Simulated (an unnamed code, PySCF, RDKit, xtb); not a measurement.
**Which structure has the formula Si2H4ClOF?**

Task: start from the formula Si2H4ClOF, draw up candidate structures, narrow them down in stages, and characterise the one that lies lowest at 600 K.

The funnel: GFN2-xTB relaxations, single points with a density functional, relaxations at B3LYP-D3(BJ)/def2-SVP, harmonic vibrations, and a last energy at a higher level. All values are calculated.

7 further runs of the same task are left out: 7 set aside as unsound or not needed.

### Step 1. Candidates

All bonding patterns within simple valence rules are listed by program: one Lewis structure each, at most two rings and one unusual centre or charged pair. O–O, O–halogen and N–halogen bonds and N–N–N chains are not drawn. That gives 13 candidates.

| label | SMILES | spin |
| --- | --- | --- |
| c181 | F[Si@H](Cl)O[SiH3] | singlet |
| c225 | O[SiH2][Si@H](F)Cl | singlet |
| c367 | F[Si@H](Cl)[OH+][SiH2-] | singlet |
| c420 | [OH2+][Si-](Cl)[SiH2]F | singlet |
| c436 | F[SiH-][OH+][SiH2]Cl | singlet |
| c471 | O[Si@H](F)[SiH2]Cl | singlet |
| c649 | [OH2+][Si-](F)[SiH2]Cl | singlet |
| c748 | O[Si@H](Cl)[SiH2]F | singlet |
| c820 | O[Si@](F)([SiH3])Cl | singlet |
| c862 | [OH2+][SiH-][Si@H](F)Cl | singlet |
| c865 | F[Si-](Cl)[OH+][SiH3] | singlet |
| c866 | F[SiH2]O[SiH2]Cl | singlet |
| c914 | F[SiH2][OH+][SiH-]Cl | singlet |

Candidates are built by distance geometry, with a force field where one applies, in up to four conformers (letters a to d). 6 starts with atoms placed at random are added, to find patterns that the rules miss.

### Step 2. Cheap relaxation of all starts

All 38 starts are relaxed the same way. One of them, c367c (enumerated, embedded by distance geometry and MMFF94), in full:

File start.xyz:

```xyz
9
c367c
Cl     3.383319    -0.989591    -0.149312
F      1.330112    -1.615557    -2.287553
O      1.022240     0.705975    -1.032657
Si     2.105132    -0.340592    -1.626742
Si    -0.181726    -0.116780    -0.143073
H      2.917396     0.367685    -2.680670
H      0.596983     1.098186    -1.780625
H     -0.719523     0.823929     0.770389
H     -1.284837    -0.320863    -1.139836
```

Launch:

```
$ xtb start.xyz --gfn 2 --opt
```

What it wrote, cut to the lines that bear on the results:

```text
* xtb version 6.7.1
[...]
          :  # basis functions                  42          :
[...]
          :  # electrons                        32          :
[...]
          :  Hamiltonian                  GFN2-xTB          :
[...]
          :  net charge                          0          :
          :  unpaired electrons                  0          :
[...]
   *** convergence criteria satisfied after 16 iterations ***
[...]
   *** GEOMETRY OPTIMIZATION CONVERGED AFTER 69 ITERATIONS ***
[...]
   *** convergence criteria satisfied after 3 iterations ***
[...]
         ::                     SUMMARY                     ::
         :::::::::::::::::::::::::::::::::::::::::::::::::::::
         :: total energy             -19.004289941838 Eh    ::
         :: gradient norm              0.000746898405 Eh/a0 ::
         :: HOMO-LUMO gap              4.463348957867 eV    ::
         ::.................................................::
         :: SCC energy               -19.088392436206 Eh    ::
         :: -> isotropic ES            0.062030994963 Eh    ::
         :: -> anisotropic ES          0.000126917412 Eh    ::
         :: -> anisotropic XC         -0.002161977476 Eh    ::
         :: -> dispersion             -0.006146114873 Eh    ::
         :: repulsion energy           0.084102494369 Eh    ::
         :: add. restraining           0.000000000000 Eh    ::
         :: total charge              -0.000000000000 e     ::
         :::::::::::::::::::::::::::::::::::::::::::::::::::::
[...]
        16        2.0000           -0.3873395             -10.5400 (HOMO)
        17                         -0.2233144              -6.0767 (LUMO)
[...]
          | TOTAL ENERGY              -19.004289941838 Eh   |
          | GRADIENT NORM               0.000746898405 Eh/α |
          | HOMO-LUMO GAP               4.463348957867 eV   |
           -------------------------------------------------
[...]
```

### Step 3. Distinct minima at GFN2-xTB

37 of the 38 relaxations converged; 4 ended on a minimum already found. 33 distinct structures remain, the lowest 22 here:

| label | start | SMILES after | spin | energy (kcal/mol) | note |
| --- | --- | --- | --- | --- | --- |
| c866b | drawn | F[SiH2]O[SiH2]Cl | singlet | 0.0 |  |
| c866a | drawn | F[SiH2]O[SiH2]Cl | singlet | 0.0 |  |
| c866c | drawn | F[SiH2]O[SiH2]Cl | singlet | 0.5 |  |
| c181b | drawn | F[Si@H](Cl)O[SiH3] | singlet | 5.4 |  |
| c181a | drawn | F[Si@H](Cl)O[SiH3] | singlet | 5.4 |  |
| c471b | drawn | O[Si@H](F)[SiH2]Cl | singlet | 46.3 |  |
| c748b | drawn | O[Si@H](Cl)[SiH2]F | singlet | 47.1 |  |
| c748a | drawn | O[Si@H](Cl)[SiH2]F | singlet | 48.3 |  |
| c367c | drawn and random | O[SiH2][Si@H](F)Cl | singlet | 48.3 | bonds changed |
| c019 | random | O[Si@H](Cl)[SiH2]F | singlet | 48.4 |  |
| c225a | drawn | O[SiH2][Si@H](F)Cl | singlet | 49.2 |  |
| c225b | drawn | O[SiH2][Si@H](F)Cl | singlet | 49.2 |  |
| c820a | drawn | O[Si@](F)([SiH3])Cl | singlet | 54.0 |  |
| c865a | drawn | [F][Si][Cl].[OH][SiH3] ‡ | singlet | 72.1 | loosely bound |
| c865c | drawn | [F][Si][Cl].[OH][SiH3] ‡ | singlet | 72.4 | fell apart |
| c865b | drawn | [F][Si][Cl].[OH][SiH3] ‡ | singlet | 72.8 | loosely bound |
| c914c | drawn | [OH][SiH2][F].[SiH][Cl] ‡ | singlet | 73.4 | loosely bound |
| c914b | drawn | [OH][SiH2][F].[SiH][Cl] ‡ | singlet | 74.2 | fell apart |
| c914a | drawn | [OH][SiH2][F].[SiH][Cl] ‡ | singlet | 74.2 | fell apart |
| c914d | drawn | [OH][SiH2][F].[SiH][Cl] ‡ | singlet | 74.3 | fell apart |
| c436c | drawn | [OH][SiH2]([Cl])[SiH][F] ‡ | singlet | 76.5 | bonds changed |
| c436d | drawn | [F][SiH].[OH][SiH2][Cl] ‡ | singlet | 78.8 | fell apart |

‡ marks the bonded skeleton alone, with all bonds drawn single: no Lewis structure was assigned that passes a check against the bond lengths.

### Step 4. Single points on the low minima

A choice of the minima (the low ones first, few conformers of a pattern, up to a cap) and the lowest that fell apart get a single point at r2SCAN-D4/def2-SVP on the tight-binding geometry, and one at HF/STO-3G for comparison. The lowest singlets are also tried as triplets at the same geometry (label ending in t). Within 25 kcal/mol but not screened, among others: c866c. The first, c866b:

File input.yaml:

```yaml
crystal:
  periodic: [false, false, false]
  atoms:
    - {symbol: Cl, position_ang: [-2.538464, -1.930885, -1.383091]}
    - {symbol: F, position_ang: [2.247735, -1.505738, 0.597783]}
    - {symbol: O, position_ang: [-0.228599, -0.995243, 0.153382]}
    - {symbol: Si, position_ang: [0.771406, -1.724992, 1.184212]}
    - {symbol: Si, position_ang: [-1.057390, -0.602461, -1.179168]}
    - {symbol: H, position_ang: [0.684081, -0.984647, 2.425163]}
    - {symbol: H, position_ang: [0.541055, -3.155559, 1.173885]}
    - {symbol: H, position_ang: [-1.597617, 0.716802, -0.891830]}
    - {symbol: H, position_ang: [-0.164485, -0.689551, -2.324373]}
basis:
  gaussian:
    orbitals: def2-SVP
hamiltonian:
  xc: {name: r2SCAN}
  dispersion: d4
scf:
  lower_state_search: "off"
output: {orbitals: {seedname: orbitals}}
```

Launch:

```
$ dft run input.yaml --threads 2 --pin off --max-ram 4350MiB --events-out events.jsonl --progress --plain --runs-dir runs
```

What it wrote, cut to the lines that bear on the results:

```text
Warning: RAYON_NUM_THREADS=2 ignored (pool sized by the plan → 2); use --threads N
Functional definition: r2SCAN
  name "r2SCAN"
[...]
1110 factors; their error is unknown
[...]
mean field -33094.87574790 eV, -1216.2142512227 hartree, gradient 2.4e-6 eV, S^2 0.000000; 0 other end points of the search recorded, 0 dependent functions left out
reference -33094.87575777 eV, -1216.2142515856 hartree; 33, 33 occupied and 69, 69 virtual orbitals, 1110 factors
Total energy: -33094.93009407 eV, -1216.2162484076 hartree
Checks for a lower state left out: stability, starts, cluster_reference, orbital_swaps, neighbouring_geometries, increment
```

It took 2.2 s on 2 threads of Arm Neoverse V2, shared host.

Relative energies in kcal/mol, each column from its lowest structure that stays in one piece:

| label | SMILES | spin | GFN2-xTB | HF/STO-3G | r2SCAN-D4/def2-SVP |
| --- | --- | --- | --- | --- | --- |
| c181a | F[Si@H](Cl)O[SiH3] | singlet | 5.4 | 0.0 | 0.0 |
| c181b | F[Si@H](Cl)O[SiH3] | singlet | 5.4 | 0.2 | 0.0 |
| c866b | F[SiH2]O[SiH2]Cl | singlet | 0.0 | 1.6 | 1.5 |
| c866a | F[SiH2]O[SiH2]Cl | singlet | 0.0 | 1.9 | 1.6 |
| c865c | [F][Si][Cl].[OH][SiH3] ‡ | singlet | 72.4 | 34.4 | 54.3 |
| c181at | F[Si@H](Cl)O[SiH3] | triplet | – | – | 168.2 |
| c866bt | F[SiH2]O[SiH2]Cl | triplet | – | – | 170.4 |

‡ marks the bonded skeleton alone, with all bonds drawn single: no Lewis structure was assigned that passes a check against the bond lengths.

### Step 5. Relaxing the best candidates

4 candidates are relaxed at B3LYP-D3(BJ)/def2-SVP (chosen among the lowest in one piece). The first, c181a:

File input.yaml:

```yaml
crystal:
  periodic: [false, false, false]
  atoms:
    - {symbol: Cl, position_ang: [0.632767, -0.413255, 0.875429]}
    - {symbol: F, position_ang: [-0.380658, -2.157446, -1.206221]}
    - {symbol: O, position_ang: [2.138625, -1.661912, -1.349524]}
    - {symbol: Si, position_ang: [0.947840, -1.959392, -0.329235]}
    - {symbol: Si, position_ang: [3.042124, -0.943089, -2.505791]}
    - {symbol: H, position_ang: [1.227985, -3.210653, 0.325844]}
    - {symbol: H, position_ang: [4.073228, -1.938245, -2.777588]}
    - {symbol: H, position_ang: [2.166425, -0.682566, -3.643629]}
    - {symbol: H, position_ang: [3.564766, 0.285246, -1.914293]}
basis:
  gaussian: {orbitals: def2-SVP}
magnetization: {spin_polarized: false, initial_magnetization: 0}
hamiltonian: {xc: {name: B3LYP}, dispersion: d3bj}
scf: {lower_state_search: off}
relax: {f_tol: 0.003}
```

Launch:

```
$ dft run input.yaml --threads 2 --pin off --max-ram 4350MiB --events-out events.jsonl --progress --plain --runs-dir runs
```

What it wrote, cut to the lines that bear on the results:

```text
Warning: RAYON_NUM_THREADS=2 ignored (pool sized by the plan → 2); use --threads N
[...]
Functional definition: B3LYP
  name "B3LYP"
[...]
1003 factors; integrals over basis functions are off by at most 3.9e-4 eV
[...]
mean field -33100.69531581 eV, -1216.4281163988 hartree, gradient 6.6e-6 eV, S^2 0.000000; 0 other end points of the search recorded, 0 dependent functions left out
[...]
Atom 5 at     1.172988    -2.980497     0.721016 Å, force     0.000352     0.000340     0.000008 eV/Å
Atom 6 at     3.943746    -1.814566    -3.250253 Å, force     0.001656    -0.000447    -0.001605 eV/Å
Atom 7 at     2.097998    -0.220896    -3.294641 Å, force    -0.000199     0.000335    -0.000736 eV/Å
Atom 8 at     3.861107     0.005105    -1.630856 Å, force     0.000181     0.000290    -0.000444 eV/Å
Dipole moment:     0.292813    -0.002509    -0.016247 e Å
Checks for a lower state left out: stability, starts, cluster_reference, orbital_swaps, neighbouring_geometries, increment
```

Run time: 63 s. Hardware: 2 threads of Arm Neoverse V2, shared host.

Energy change by step (eV): 0.0000, -0.1923, -0.2028, -0.2044, -0.2096, -0.2142, -0.2157, -0.2202, -0.2207, -0.2214, -0.2211, -0.2190, -0.2218, -0.2220, -0.2226, -0.2233, -0.2237, -0.2243, -0.2245, -0.2249, -0.2252, -0.2253, -0.2254, -0.2255, -0.2255, -0.2256, -0.2256, -0.2256, -0.2256, -0.2256.

After the run. Bond lengths: Cl1–Si4 2.061 Å, F2–Si4 1.615 Å, O3–Si4 1.629 Å, O3–Si5 1.677 Å, Si4–H6 1.469 Å, Si5–H7 1.485 Å, Si5–H8 1.488 Å, Si5–H9 1.488 Å. Some angles: Cl1–Si4–F2 107.1°, Cl1–Si4–O3 109.4°, F2–Si4–O3 109.5°, Si4–O3–Si5 143.4°, Cl1–Si4–H6 111.0°, F2–Si4–H6 108.7°, O3–Si4–H6 111.0°, O3–Si5–H7 107.4°, O3–Si5–H8 109.9°, O3–Si5–H9 109.3°.

### Step 6. The relaxed candidates

| label | spin | r2SCAN-D4/def2-SVP (kcal/mol) | B3LYP-D3(BJ)/def2-SVP, relaxed (kcal/mol) | time | note |
| --- | --- | --- | --- | --- | --- |
| c181b | singlet | 0.0 | 0.0 | 91 s | same minimum as c181a |
| c181a | singlet | 0.0 | 0.0 | 63 s |  |
| c866a | singlet | 1.6 | 1.0 | 75 s | same minimum as c866b |
| c866b | singlet | 1.5 | 1.0 | 71 s |  |

c181b: Bond lengths: Cl1–Si4 2.061 Å, F2–Si4 1.615 Å, O3–Si4 1.630 Å, O3–Si5 1.677 Å, Si4–H6 1.469 Å, Si5–H7 1.485 Å, Si5–H8 1.488 Å, Si5–H9 1.488 Å. Some angles: Cl1–Si4–F2 107.2°, Cl1–Si4–O3 109.4°, F2–Si4–O3 109.4°, Si4–O3–Si5 143.3°, Cl1–Si4–H6 110.9°, F2–Si4–H6 108.7°, O3–Si4–H6 111.1°, O3–Si5–H7 107.4°, O3–Si5–H8 109.4°, O3–Si5–H9 109.9°.

c181a: Bond lengths: Cl1–Si4 2.061 Å, F2–Si4 1.615 Å, O3–Si4 1.629 Å, O3–Si5 1.677 Å, Si4–H6 1.469 Å, Si5–H7 1.485 Å, Si5–H8 1.488 Å, Si5–H9 1.488 Å. Some angles: Cl1–Si4–F2 107.1°, Cl1–Si4–O3 109.4°, F2–Si4–O3 109.5°, Si4–O3–Si5 143.4°, Cl1–Si4–H6 111.0°, F2–Si4–H6 108.7°, O3–Si4–H6 111.0°, O3–Si5–H7 107.4°, O3–Si5–H8 109.9°, O3–Si5–H9 109.3°.

c866a: Bond lengths: F2–Si4 1.622 Å, O3–Si4 1.652 Å, Cl1–Si5 2.076 Å, O3–Si5 1.653 Å, Si4–H6 1.480 Å, Si4–H7 1.479 Å, Si5–H8 1.481 Å, Si5–H9 1.480 Å. Some angles: F2–Si4–O3 108.6°, Si4–O3–Si5 143.9°, Cl1–Si5–O3 108.9°, F2–Si4–H6 107.8°, F2–Si4–H7 108.4°, O3–Si4–H6 110.6°, O3–Si4–H7 107.8°, Cl1–Si5–H8 108.2°, Cl1–Si5–H9 108.6°, O3–Si5–H8 110.1°.

c866b: Bond lengths: F2–Si4 1.622 Å, O3–Si4 1.652 Å, Cl1–Si5 2.076 Å, O3–Si5 1.653 Å, Si4–H6 1.479 Å, Si4–H7 1.480 Å, Si5–H8 1.480 Å, Si5–H9 1.481 Å. Some angles: F2–Si4–O3 108.6°, Si4–O3–Si5 143.9°, Cl1–Si5–O3 108.9°, F2–Si4–H6 108.4°, F2–Si4–H7 107.8°, O3–Si4–H6 107.8°, O3–Si4–H7 110.6°, Cl1–Si5–H8 108.6°, Cl1–Si5–H9 108.3°, O3–Si5–H8 108.6°.

### Step 7. Vibrations and thermal terms

The lowest few in one piece go on as finalists. Harmonic vibrations at B3LYP-D3(BJ)/def2-SVP test each finalist and give the zero-point energy and the thermal terms. The first, c181a:

File input.yaml:

```yaml
crystal:
  periodic: [false, false, false]
  atoms:
    - symbol: Cl
      position_ang: [0.507079, -0.156191, 0.329878]
    - symbol: F
      position_ang: [-0.366587, -2.540933, -1.208607]
    - symbol: O
      position_ang: [2.214073, -1.970312, -1.382985]
    - symbol: Si
      position_ang: [0.929154, -2.043487, -0.383631]
    - symbol: Si
      position_ang: [3.053543, -0.959535, -2.424930]
    - symbol: H
      position_ang: [1.172988, -2.980497, 0.721016]
    - symbol: H
      position_ang: [3.943746, -1.814566, -3.250253]
    - symbol: H
      position_ang: [2.097998, -0.220896, -3.294641]
    - symbol: H
      position_ang: [3.861107, 0.005105, -1.630856]
basis:
  gaussian:
    orbitals: def2-SVP
magnetization:
  spin_polarized: false
  initial_magnetization: 0
hamiltonian:
  xc: {name: B3LYP}
  dispersion: d3bj
scf:
  lower_state_search: "off"
phonons: {}
```

Launch:

```
$ dft run input.yaml --threads 2 --pin off --max-ram 4350MiB --events-out events.jsonl --progress --plain --runs-dir runs
```

What it wrote, cut to the lines that bear on the results:

```text
Warning: RAYON_NUM_THREADS=2 ignored (pool sized by the plan → 2); use --threads N
Functional definition: B3LYP
  name "B3LYP"
[...]
1012 factors; integrals over basis functions are off by at most 3.3e-4 eV
[...]
mean field -33100.91239294 eV, -1216.4360938361 hartree, gradient 7.2e-6 eV, S^2 0.000000; 0 other end points of the search recorded, 0 dependent functions left out
[...]
Atom 7 at     2.097998    -0.220896    -3.294641 Å, force    -0.000134     0.000280    -0.000781 eV/Å
Atom 8 at     3.861107     0.005105    -1.630856 Å, force     0.000188     0.000279    -0.000421 eV/Å
Dipole moment:     0.292811    -0.002505    -0.016246 e Å
Vibrations: 41.77 47.75 70.67 236.25 276.88 364.49 537.03 627.94 730.35 737.76 836.07 847.45 930.12 957.96 959.48 993.16 1118.74 2244.51 2248.05 2263.52 2343.93 cm⁻¹, zero-point energy 1.203507 eV
Checks for a lower state left out: stability, starts, cluster_reference, orbital_swaps, neighbouring_geometries, increment
```

Run time: 86 s. Hardware: 2 threads of Arm Neoverse V2, shared host.

### Step 8. Thermal terms of the finalists

At 600 K and 1 atm, ideal gas, rigid rotor and harmonic oscillator:

| label | SMILES | spin | point group | lowest mode (cm⁻¹) | zero-point (kcal/mol) | G − E (kcal/mol) |
| --- | --- | --- | --- | --- | --- | --- |
| c181a | F[Si@H](Cl)O[SiH3] | singlet | C1 | 42 | 27.8 | -25.2 |
| c866b | F[SiH2]O[SiH2]Cl | singlet | C1 | 32 | 28.2 | -24.6 |

Chiral structures get −RT ln 2 for their mirror image.

### Step 9. The final energy

Each finalist gets a single point at CCSD(T)/def2-SVP + MP2/def2-TZVPP - MP2/def2-SVP.

c181a, CCSD(T)/def2-SVP:

File input.yaml:

```yaml
crystal:
  periodic: [false, false, false]
  atoms:
    - {symbol: Cl, position_ang: [0.507079, -0.156191, 0.329878]}
    - {symbol: F, position_ang: [-0.366587, -2.540933, -1.208607]}
    - {symbol: O, position_ang: [2.214073, -1.970312, -1.382985]}
    - {symbol: Si, position_ang: [0.929154, -2.043487, -0.383631]}
    - {symbol: Si, position_ang: [3.053543, -0.959535, -2.424930]}
    - {symbol: H, position_ang: [1.172988, -2.980497, 0.721016]}
    - {symbol: H, position_ang: [3.943746, -1.814566, -3.250253]}
    - {symbol: H, position_ang: [2.097998, -0.220896, -3.294641]}
    - {symbol: H, position_ang: [3.861107, 0.005105, -1.630856]}
basis:
  gaussian: {orbitals: def2-SVP}
magnetization: {spin_polarized: false}
correlation: {method: ccsd_t, frozen_orbitals: {F: 1, H: 0, Si: 5, Cl: 5, O: 1}}
```

Launch:

```
$ dft run input.yaml --threads 2 --pin off --max-ram 4350MiB --events-out events.jsonl --progress --plain --runs-dir runs
```

What it wrote, cut to the lines that bear on the results:

```text
Warning: RAYON_NUM_THREADS=2 ignored (pool sized by the plan → 2); use --threads N
Functional definition: HF
  name "HF"
[...]
948 factors; integrals over basis functions are off by at most 1.2e-3 eV
[...]
mean field -33027.44733690 eV, -1213.7363028233 hartree, gradient 1.4e-6 eV, S^2 0.000000; 0 other end points of the search recorded, 0 dependent functions left out
17 core orbitals not correlated: weight in the atoms' cores, before any rotation towards them, 1.000 or more for the frozen orbitals, at most 0.000 for the correlated occupied ones
reference -33027.44733690 eV, -1213.7363028233 hartree; 16, 16 occupied and 69, 69 virtual orbitals, 948 factors
second order -18.77386240 eV of doubles, -0.00000000 eV of singles
cycle   1  -19.41798830 eV  change   -6.4e-1 eV  update   1.0e-1
[...]
cycle   8  -20.00093301 eV  change    3.7e-5 eV  update   2.5e-5
perturbative correction -0.38954877 eV, -0.0143156532 hartree
Total energy: -33047.83781868 eV, -1214.4856392073 hartree
```

Wall time 7.2 s (2 threads of Arm Neoverse V2, shared host).

### Step 10. c181a at MP2/def2-TZVPP

Changes to input.yaml since step 9:

```diff
@@ -13,4 +13,6 @@
 basis:
-  gaussian: {orbitals: def2-SVP}
-magnetization: {spin_polarized: false}
-correlation: {method: ccsd_t, frozen_orbitals: {F: 1, H: 0, Si: 5, Cl: 5, O: 1}}
+  gaussian:
+    orbitals: def2-TZVPP
+correlation:
+  method: mp2
+  frozen_orbitals: {F: 1, H: 0, Si: 5, Cl: 5, O: 1}
```

Launch:

```
$ dft run input.yaml --threads 2 --pin off --max-ram 4350MiB --events-out events.jsonl --progress --plain --runs-dir runs
```

What it wrote, cut to the lines that bear on the results:

```text
Warning: RAYON_NUM_THREADS=2 ignored (pool sized by the plan → 2); use --threads N
Functional definition: HF
  name "HF"
[...]
1447 factors; integrals over basis functions are off by at most 8.3e-4 eV
[...]
mean field -33043.92174742 eV, -1214.3417262433 hartree, gradient 4.6e-6 eV, S^2 0.000000; 0 other end points of the search recorded, 0 dependent functions left out
17 core orbitals not correlated: weight in the atoms' cores, before any rotation towards them, 1.000 or more for the frozen orbitals, at most 0.000 for the correlated occupied ones
reference -33043.92174742 eV, -1214.3417262433 hartree; 16, 16 occupied and 211, 211 virtual orbitals, 1447 factors
second order -24.82671657 eV of doubles, -0.00000000 eV of singles
Total energy: -33068.74846400 eV, -1215.2540912491 hartree
```

Wall time 6 s (2 threads of Arm Neoverse V2, shared host).

### Step 11. c866b at CCSD(T)/def2-SVP

File input.yaml:

```yaml
crystal:
  periodic: [false, false, false]
  atoms:
    - {symbol: Cl, position_ang: [-1.697718, -2.398739, -1.685110]}
    - {symbol: F, position_ang: [1.909346, -2.323249, 0.312415]}
    - {symbol: O, position_ang: [-0.146351, -0.637575, 0.254554]}
    - {symbol: Si, position_ang: [0.718769, -1.676346, 1.204257]}
    - {symbol: Si, position_ang: [-1.006750, -0.515287, -1.152074]}
    - {symbol: H, position_ang: [1.328820, -0.889099, 2.297177]}
    - {symbol: H, position_ang: [-0.140997, -2.782969, 1.681382]}
    - {symbol: H, position_ang: [-2.172179, 0.366299, -0.916678]}
    - {symbol: H, position_ang: [-0.135218, -0.015309, -2.239960]}
basis:
  gaussian: {orbitals: def2-SVP}
correlation: {method: ccsd_t, frozen_orbitals: {F: 1, H: 0, Si: 5, Cl: 5, O: 1}}
```

Launch:

```
$ dft run input.yaml --threads 2 --pin off --max-ram 4350MiB --events-out events.jsonl --progress --plain --runs-dir runs
```

What it wrote, cut to the lines that bear on the results:

```text
Warning: RAYON_NUM_THREADS=2 ignored (pool sized by the plan → 2); use --threads N
Functional definition: HF
  name "HF"
[...]
949 factors; integrals over basis functions are off by at most 1.1e-3 eV
[...]
mean field -33027.43622540 eV, -1213.7358944830 hartree, gradient 1.8e-6 eV, S^2 0.000000; 0 other end points of the search recorded, 0 dependent functions left out
17 core orbitals not correlated: weight in the atoms' cores, before any rotation towards them, 1.000 or more for the frozen orbitals, at most 0.000 for the correlated occupied ones
reference -33027.43622540 eV, -1213.7358944830 hartree; 16, 16 occupied and 69, 69 virtual orbitals, 949 factors
second order -18.73937978 eV of doubles, -0.00000000 eV of singles
cycle   1  -19.38851276 eV  change   -6.5e-1 eV  update   1.0e-1
[...]
cycle   8  -19.96953736 eV  change    3.5e-5 eV  update   2.9e-5
perturbative correction -0.38558327 eV, -0.0141699237 hartree
Total energy: -33047.79134603 eV, -1214.4839313689 hartree
```

It took 6.9 s on 2 threads of Arm Neoverse V2, shared host.

(Part 1 of 2 ends here.)
